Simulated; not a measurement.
# Ti3S2: one candidate structure, part 3 of 4

Aim: relax Ti3S2 from this start, anti-corundum type (R-3c, No. 167), and see where it ends.

DFT PBE, scalar-relativistic, plane waves, PAW.

**4. A loose first relaxation**

The input, input.yaml:

```yaml
crystal:
  lattice:
    - [2.963268857, 1.7108440723, 5.4284465152]
    - [-2.963268857, 1.7108440723, 5.4284465152]
    - [0.0, -3.4216881445, 5.4284465152]
  atoms:
    - { symbol: Ti, position: [0.5624850713, 0.9375149287, 0.25] }
    - { symbol: Ti, position: [0.25, 0.5624850713, 0.9375149287] }
    - { symbol: Ti, position: [0.9375149287, 0.25, 0.5624850713] }
    - { symbol: Ti, position: [0.4375149287, 0.0624850713, 0.75] }
    - { symbol: Ti, position: [0.75, 0.4375149287, 0.0624850713] }
    - { symbol: Ti, position: [0.0624850713, 0.75, 0.4375149287] }
    - { symbol: S, position: [0.3456151108, 0.3456151108, 0.3456151108] }
    - { symbol: S, position: [0.1543848892, 0.1543848892, 0.1543848892] }
    - { symbol: S, position: [0.6543848892, 0.6543848892, 0.6543848892] }
    - { symbol: S, position: [0.8456151108, 0.8456151108, 0.8456151108] }
basis:
  ecutwfc: 420
kpoints:
  mp_grid: { grid: [6, 6, 6] }
hamiltonian:
  xc: pbe
scf:
  occupations: { method: gaussian, width: 0.1 }
  lower_state_search: "off"
output:
  forces: true
  stress: true
  eigenvalues: true
relax:
  adjacent_minimum: "off"
  f_tol: 0.04
  max_steps: 70
  cell: { stress_tol: 0.4 }
```

Launch:

```
$ dft run input.yaml --threads 1 --pin off --max-ram 2560MiB --backend cpu --events-out ev --progress --plain --runs-dir out
```

What it wrote:

```text
Warning: RAYON_NUM_THREADS=1 ignored (pool sized by the plan → 1); use --threads N
Engine: dft, aarch64-unknown-linux-gnu
Pseudopotentials: kind: paw
Pseudopotential: Ti, paw, valence charge 12, recommended cutoff 420 eV (normal), Ti.paw
Pseudopotential: S, paw, valence charge 6, recommended cutoff 420 eV (normal), S.paw
Functional definition: PBE
  parameter kappa = 0.804
  parameter beta = 0.06672455060314922
  exchange = pbe_x(kappa = kappa, mu = beta*pi^2/3)
  correlation = pbe_c(beta = beta)
Crystal: 10 atoms, lattice volume = 165.123 Å³
Basis set: ecut = 420 eV, 3241 PW (Γ), exchange–correlation on 90×90×90 points (8 copies of the dense FFT grid, shifted against one another)
Bands: 58, of which v1, the nominal top of the filled ones, is band 48 counted from 1 (47 counted from 0)
Symmetry: 12 space group operations
Space group: R-3c (ITA 167), of the structure as read, at distance tolerance 5.5e-5 Å
k-points: 32 of 216
Non-local potential: Ti, projectors of the file, l = 0: 3, l = 1: 2, l = 2: 3, l = 3: 1
Non-local potential: S, projectors of the file, l = 0: 2, l = 1: 2, l = 2: 2
PAW form: soft (Blöchl's): semilocal exchange-correlation on the pseudo side does not see the compensation charge
PAW one-centre angular grid: Ti, 590 points (default); XC on 64 Gauss nodes
PAW one-centre angular grid: S, 110 points (default); XC on 64 Gauss nodes
Initial density: superposition of atomic densities (neutral atoms: chi_scale 0, normalization atom), corrected by the library's trained network
Initial wavefunctions: pseudopotential atomic-orbital guess
Functional: x = pbe(κ = 0.804, μ = 0.2195149727645171), c = pbe(β = 0.06672455060314922)
SCF iter   1: F=—  HF=-18616.306648 eV  |F-HF|=—  |Δ(HF+E_count)|=         —  Δρ=7.61e-3  dr2=5.14e-2  ethr=1.77e-3  ⟨swp⟩=6.1  Hψ=7497  notcnv=0
preconditioner: auto → Kerker (q_TF=auto, 2.492 Å⁻¹)  [metal: Δε(μ)=0.009 eV  Ē_g=6.557 eV  σ=0.100 eV  W_gap=0.05  n_scr=52 (ndim 8)  ℏωp=20.0 eV  f_vac=0.000  D(μ)=8.38/eV (n_scr^D=70)]
SCF iter   2: F=—  HF=-18616.289986 eV  |F-HF|=—  |Δ(HF+E_count)|=   1.67e-2  Δρ=4.05e-3  dr2=1.77e-2  ethr=5.35e-5  ⟨swp⟩=1.8  Hψ=2277  notcnv=0
SCF iter   3: F=—  HF=-18616.289093 eV  |F-HF|=—  |Δ(HF+E_count)|=   8.93e-4  Δρ=8.45e-4  dr2=1.72e-3  ethr=1.85e-5  ⟨swp⟩=2.0  Hψ=2044  notcnv=0
SCF iter   4: F=—  HF=-18616.288835 eV  |F-HF|=—  |Δ(HF+E_count)|=   2.58e-4  Δρ=3.62e-4  dr2=3.45e-4  ethr=1.79e-6  ⟨swp⟩=2.9  Hψ=3217  notcnv=0
SCF iter   5: F=—  HF=-18616.288756 eV  |F-HF|=—  |Δ(HF+E_count)|=   7.95e-5  Δρ=1.30e-4  dr2=3.43e-5  ethr=3.59e-7  ⟨swp⟩=2.0  Hψ=2485  notcnv=0
SCF iter   6: F=—  HF=-18616.288765 eV  |F-HF|=—  |Δ(HF+E_count)|=   9.11e-6  Δρ=3.12e-5  dr2=1.53e-6  ethr=3.57e-8  ⟨swp⟩=2.0  Hψ=2307  notcnv=0  defer=1
SCF iter   7: F=—  HF=-18616.288765 eV  |F-HF|=—  |Δ(HF+E_count)|=   1.85e-7  Δρ=8.88e-6  dr2=1.49e-7  ethr=1.59e-9  ⟨swp⟩=2.0  Hψ=2428  notcnv=0  defer=2
SCF iter   8: F=-18616.288765 eV  HF=-18616.288765 eV  |F-HF|=2.54e-9  |Δ(HF+E_count)|=   3.61e-9  Δρ=3.08e-6  dr2=1.46e-8  ethr=1.04e-10  ⟨swp⟩=11.1  Hψ=6985  notcnv=0
SCF 1 converged in 8 iterations: F = -18616.288765 eV  dr2 = 1.46e-8
relax step   1: F+E_penalty+E_count = -18616.28876479 eV  Δ(F+E_penalty+E_count) = +0.000e0 eV  max|allowed force component| = 9.470e-2 eV/Å  Δτ_max = 0.0000 Å  P = +0.151 GPa  Ω = 165.123 Å³  (8 SCF iters, dr2 threshold 1.00e-7 eV, accepted)
Crystal: 10 atoms, lattice volume = 165.398 Å³
Initial density: handed on by an earlier stage of this run
Initial wavefunctions: those handed on with the density
iter 1 solved again at ethr=3.28e-6 eV; its pass at ethr=3.10e-3 eV (dr2=3.15e-3 eV) is discarded
SCF iter   1: F=—  HF=-18616.291808 eV  |F-HF|=—  |Δ(HF+E_count)|=         —  Δρ=1.03e-3  dr2=2.62e-3  ethr=3.28e-6  ⟨swp⟩=2.3  Hψ=8682  notcnv=0
preconditioner: auto → Kerker (q_TF=auto, 2.492 Å⁻¹)  [metal: Δε(μ)=0.033 eV  Ē_g=6.557 eV  σ=0.100 eV  W_gap=0.18  n_scr=52 (ndim 8)  ℏωp=20.0 eV  f_vac=0.000  D(μ)=8.49/eV (n_scr^D=70)]
SCF iter   2: F=—  HF=-18616.291349 eV  |F-HF|=—  |Δ(HF+E_count)|=   4.60e-4  Δρ=5.91e-4  dr2=1.00e-3  ethr=2.72e-6  ⟨swp⟩=1.0  Hψ=1856  notcnv=0
SCF iter   3: F=—  HF=-18616.291043 eV  |F-HF|=—  |Δ(HF+E_count)|=   3.06e-4  Δρ=1.25e-4  dr2=5.19e-5  ethr=1.04e-6  ⟨swp⟩=2.0  Hψ=2508  notcnv=0
SCF iter   4: F=—  HF=-18616.291043 eV  |F-HF|=—  |Δ(HF+E_count)|=   5.23e-7  Δρ=5.67e-5  dr2=6.87e-6  ethr=5.40e-8  ⟨swp⟩=2.0  Hψ=2525  notcnv=0
iter 5 did not close the SCF: its close was put off for the readings that it lacked (scf_convergence_deferred on its scf_iter line)
SCF iter   5: F=-18616.291042 eV  HF=-18616.291042 eV  |F-HF|=2.44e-7  |Δ(HF+E_count)|=   1.37e-6  Δρ=1.95e-5  dr2=6.48e-7  ethr=7.16e-9  ⟨swp⟩=3.0  Hψ=3608  notcnv=0
SCF iter   6: F=-18616.291042 eV  HF=-18616.291042 eV  |F-HF|=1.80e-8  |Δ(HF+E_count)|=   7.59e-8  Δρ=4.63e-6  dr2=6.06e-8  ethr=6.75e-10  ⟨swp⟩=3.7  Hψ=6752  notcnv=0
SCF 2 converged in 6 iterations: F = -18616.291042 eV  dr2 = 6.06e-8
relax step   2: F+E_penalty+E_count = -18616.29104178 eV  Δ(F+E_penalty+E_count) = -2.277e-3 eV  max|allowed force component| = 7.387e-3 eV/Å  Δτ_max = 0.0071 Å  P = +0.015 GPa  Ω = 165.398 Å³  energy of the carried Pulay correction = -3.003e-5 eV  (6 SCF iters, dr2 threshold 7.81e-7 eV, accepted)
Initial wavefunctions: pseudopotential atomic-orbital guess (no wavefunctions were taken with the density)
iter 1 solved again at ethr=2.07e-7 eV; its pass at ethr=3.10e-3 eV (dr2=1.99e-4 eV) is discarded
SCF iter   1: F=—  HF=-18616.291042 eV  |F-HF|=—  |Δ(HF+E_count)|=         —  Δρ=4.81e-5  dr2=1.53e-7  ethr=2.07e-7  ⟨swp⟩=4.2  Hψ=12326  notcnv=0
preconditioner: auto → Kerker (q_TF=auto, 2.492 Å⁻¹)  [metal: Δε(μ)=0.030 eV  Ē_g=6.556 eV  σ=0.100 eV  W_gap=0.17  n_scr=52 (ndim 8)  ℏωp=20.0 eV  f_vac=0.000  D(μ)=8.46/eV (n_scr^D=70)]
SCF iter   2: F=—  HF=-18616.291071 eV  |F-HF|=—  |Δ(HF+E_count)|=   2.89e-5  Δρ=2.45e-5  dr2=5.34e-8  ethr=1.59e-10  ⟨swp⟩=3.0  Hψ=3447  notcnv=0
SCF iter   3: F=—  HF=-18616.291075 eV  |F-HF|=—  |Δ(HF+E_count)|=   4.44e-6  Δρ=2.02e-6  dr2=1.02e-8  ethr=5.57e-11  ⟨swp⟩=2.0  Hψ=2190  notcnv=0
iter 4 did not close the SCF: its close was put off for the readings that it lacked (scf_convergence_deferred on its scf_iter line)
SCF iter   4: F=-18616.291075 eV  HF=-18616.291075 eV  |F-HF|=1.87e-8  |Δ(HF+E_count)|=   2.15e-8  Δρ=1.84e-6  dr2=2.89e-9  ethr=1.06e-11  ⟨swp⟩=2.0  Hψ=2226  notcnv=0
iter 5 did not close the SCF: its close was put off for the readings that it lacked (scf_convergence_deferred on its scf_iter line)
SCF iter   5: F=-18616.291075 eV  HF=-18616.291075 eV  |F-HF|=8.22e-10  |Δ(HF+E_count)|=   1.84e-8  Δρ=4.91e-7  dr2=1.59e-10  ethr=3.01e-12  ⟨swp⟩=2.0  Hψ=2468  notcnv=0
SCF iter   6: F=-18616.291075 eV  HF=-18616.291075 eV  |F-HF|=3.64e-11  |Δ(HF+E_count)|=  8.73e-10  Δρ=1.56e-7  dr2=2.76e-11  ethr=1.00e-12  ⟨swp⟩=3.3  Hψ=5131  notcnv=0
SCF 3 converged in 6 iterations: F = -18616.291075 eV  dr2 = 2.76e-11
relax step   3: F+E_penalty+E_count = -18616.29107509 eV  Δ(F+E_penalty+E_count) = -3.331e-5 eV  max|allowed force component| = 7.448e-3 eV/Å  Δτ_max = 0.0000 Å  P = +0.015 GPa  Ω = 165.398 Å³  stress off target by 7.92e-2 GPa  SCF on the basis re-selected at this cell (its energy is not comparable with the rows above)  (6 SCF iters)
basis re-selected at this cell: Δ(F+E_penalty+E_count) = -3.331e-5 eV, ΔP = +0.000 GPa vs the last step (what re-selecting the basis moved, of the pressure what is left beyond the Pulay correction that the steps carried, after the strain that the cell walked since its last selection, with what the two solves' SCF thresholds leave and, on support functions, any second-order correction that the steps lacked; it is no measure of the basis error at this ecutwfc). This SCF's stress stands 7.92e-2 GPa from its target on what of the cell is left free (relax.cell.stress_tol is 4.00e-1 GPa) and its largest allowed force component is 7.45e-3 eV/Å (relax.f_tol is 4.00e-2 eV/Å): within both
SCF converged after 6 iterations
Free energy (F): -18616.291075 eV
Harris-Foulkes:  -18616.291075 eV  (|F-HF|=3.64e-11)
Internal energy: -18616.248801 eV  (E = F + TS)
E sigma→0 (E₀):  -18616.269938 eV
Entropy (-TS):   -0.042274 eV (-4.227 meV/atom)
Fermi energy:    12.669652 eV
--- Per-component energies (eV) ---
  E_band       = -953.800705
  E_kinetic    = 2086.432661
  E_local      = -5968.794248  (includes V_loc(G=0)·N_el)
  E_nonlocal   = 165.960304
  E_hartree    = 2453.705280
  E_xc         = -982.007497
  E_vxc        = -1093.829146  (∫ρ·V_xc dr)
  E_paw        = -8691.229741  (= ΣΔE_a)
  E_vpaw       = -1050.981972  (= ΣTr[D̂ρ^β])
  E_aug_tail   = 0.000763  (compensation charges beyond the density's cutoff)
  E_ewald      = -7680.316322
  E_smearing   = -0.042274  (= −TS)
  E_closure    = 0.000000  (closes the sum)
  Σ components = -18616.291075   (vs F -18616.291075, Δ=0.00e0)
--- Forces (eV/Å), atoms counted from 1 ---
  atom   1  Ti     0.00744838    -0.00000000    -0.00000000
  atom   2  Ti    -0.00372419     0.00645049    -0.00000000
  atom   3  Ti    -0.00372419    -0.00645049     0.00000000
  atom   4  Ti    -0.00744838     0.00000000     0.00000000
  atom   5  Ti     0.00372419    -0.00645049     0.00000000
  atom   6  Ti     0.00372419     0.00645049    -0.00000000
  atom   7  S     -0.00000000     0.00000000     0.00622662
  atom   8  S     -0.00000000    -0.00000000    -0.00622662
  atom   9  S      0.00000000    -0.00000000    -0.00622662
  atom  10  S      0.00000000     0.00000000     0.00622662
  max |Σ_I F_I| component: 1.19e-17 eV/Å
--- Stress (GPa, compression-positive) ---
        0.062175      -0.000000       0.000000
        0.000000       0.062175      -0.000000
        0.000000      -0.000000      -0.079203
  P = ⅓ Tr σ = 0.0150 GPa (0.150 kbar)
--- Band table (eV; the first three rows and the last of 32) ---
  k-point 0: bands = ["-44.6124", "-44.5893", "-44.5857", "-44.5857", "-44.5815", "-44.5815", "-21.1296", "-21.0681", "-21.0604", "-21.0604", "-21.0087", "-20.9385", "-20.9372", "-20.9372", "-20.9353", "-20.9353", "-20.8990", "-20.8990", "-20.8114", "-20.7769", "-20.7769", "-20.7678", "-20.7586", "-20.7586", "-3.1114", "-1.8695", "-1.7737", "-1.7273", "5.2301", "5.7487", "5.7487", "6.5401", "6.9005", "6.9005", "6.9947", "6.9947", "7.7276", "7.7620", "7.7620", "8.2493", "10.9356", "11.5877", "11.5877", "11.9220", "12.0048", "12.0670", "12.0670", "12.3244", "12.3244", "12.4344", "12.4344", "13.0801", "13.2567", "13.2567", "13.6990", "13.6990", "14.2724", "14.2724"]
  k-point 1: bands = ["-44.6106", "-44.5900", "-44.5859", "-44.5857", "-44.5821", "-44.5817", "-21.1221", "-21.0819", "-21.0649", "-21.0341", "-21.0145", "-20.9471", "-20.9367", "-20.9362", "-20.9329", "-20.9283", "-20.9039", "-20.9001", "-20.8094", "-20.7864", "-20.7768", "-20.7672", "-20.7595", "-20.7578", "-3.0199", "-1.9333", "-1.7980", "-1.7520", "5.3317", "5.7878", "5.8170", "6.4507", "6.6211", "6.7730", "7.0888", "7.2046", "7.6498", "7.7531", "7.8790", "8.1612", "11.0286", "11.2802", "11.3674", "11.8877", "11.8979", "11.9437", "12.1971", "12.4520", "12.5282", "12.5829", "12.7058", "12.8983", "13.1976", "13.3756", "13.7812", "13.8064", "14.2707", "14.3470"]
  k-point 2: bands = ["-44.6058", "-44.5936", "-44.5856", "-44.5852", "-44.5835", "-44.5824", "-21.1047", "-21.0785", "-21.0765", "-21.0261", "-21.0028", "-20.9693", "-20.9350", "-20.9338", "-20.9253", "-20.9181", "-20.9148", "-20.9051", "-20.8091", "-20.8038", "-20.7733", "-20.7659", "-20.7605", "-20.7583", "-2.7720", "-2.1330", "-1.8371", "-1.8049", "5.6221", "5.9045", "5.9440", "6.2437", "6.3115", "6.5546", "7.1702", "7.3993", "7.6362", "7.7417", "7.9114", "8.0317", "10.9145", "11.0329", "11.0467", "11.4902", "11.9110", "12.0958", "12.4443", "12.6240", "12.6343", "12.9830", "13.0227", "13.1187", "13.2393", "13.3984", "13.8287", "13.9508", "14.1024", "14.2143"]
  k-point 31: bands = ["-44.6009", "-44.6009", "-44.5836", "-44.5836", "-44.5836", "-44.5836", "-21.0583", "-21.0583", "-21.0122", "-21.0122", "-21.0047", "-21.0047", "-21.0047", "-21.0047", "-20.9089", "-20.9089", "-20.9089", "-20.9089", "-20.7927", "-20.7927", "-20.7704", "-20.7704", "-20.7704", "-20.7704", "-2.4922", "-2.4922", "-1.8004", "-1.8004", "6.1483", "6.1483", "6.2291", "6.2291", "6.2291", "6.2291", "7.3841", "7.3841", "7.3841", "7.3841", "7.5814", "7.5814", "11.3936", "11.3936", "11.5401", "11.5401", "11.5401", "11.5401", "12.9290", "12.9290", "13.0027", "13.0027", "13.0027", "13.0027", "13.7221", "13.7221", "13.7221", "13.7221", "14.0436", "14.0436"]
--- Relaxed structure (2 steps of the walk, 2 accepted, 1 SCFs on fresh bases) ---
  F+E_penalty+E_count = -18616.29107509 eV   max|allowed force component| = 7.448e-3 eV/Å   (the final SCF, on the basis selected at the relaxed cell)
  cell:  # Å, volume = 165.3984 Å³
    - [2.9584306429731764, 1.7080507281161499, 5.455291921322806]
    - [-2.9584306429731764, 1.7080507281161499, 5.455291921322806]
    - [1.5880543785231433e-34, -3.416101456182052, 5.455291921338539]
  atoms:
    - { symbol: Ti, position: [0.5614618417909625, 0.9385381582090373, 0.24999999999999994] }
    - { symbol: Ti, position: [0.25, 0.5614618417909626, 0.9385381582090375] }
    - { symbol: Ti, position: [0.9385381582090373, 0.25, 0.5614618417909627] }
    - { symbol: Ti, position: [0.4385381582090374, 0.061461841790962535, 0.7500000000000001] }
    - { symbol: Ti, position: [0.75, 0.4385381582090375, 0.061461841790962646] }
    - { symbol: Ti, position: [0.06146184179096276, 0.7499999999999998, 0.43853815820903747] }
    - { symbol: S, position: [0.34605248920506876, 0.34605248920506876, 0.3460524892050688] }
    - { symbol: S, position: [0.15394751079493124, 0.15394751079493124, 0.1539475107949313] }
    - { symbol: S, position: [0.6539475107949314, 0.6539475107949314, 0.6539475107949315] }
    - { symbol: S, position: [0.8460524892050686, 0.8460524892050686, 0.8460524892050689] }
```

It took 85 s on 1 thread of Arm Neoverse V1, shared host; peak memory 0.56 GiB.

Step by step:

| step | energy from step 1 (eV/cell) | largest force component (eV/Å) | pressure (GPa) | volume (Å³) |
| --- | --- | --- | --- | --- |
| 1 | 0.0000 | 0.0947 | 0.15 | 165.12 |
| 2 | -0.0023 | 0.0074 | 0.01 | 165.40 |
| 3 | -0.0023 | 0.0074 | 0.02 | 165.40 |

Step 1 is the start. Step 3 repeats the geometry before it on a plane-wave basis chosen anew for that cell, so its energy need not be comparable with the rows above.

Lengths and angles in the start's conventional setting:

|  | before | after | change |
| --- | --- | --- | --- |
| a (Å) | 5.927 | 5.917 | -0.2 % |
| b (Å) | 5.927 | 5.917 | -0.2 % |
| c (Å) | 16.285 | 16.366 | +0.5 % |
| volume (Å³/atom) | 16.51 | 16.54 | +0.2 % |
| shortest distance (Å) | 2.345 | 2.345 | 0.0 % |
| space group (0.01 Å) | R-3c | R-3c | same |

Forces and stress were held to the start's 12 operations: a distortion of lower symmetry was not tested.

[end of part 3 of 4]
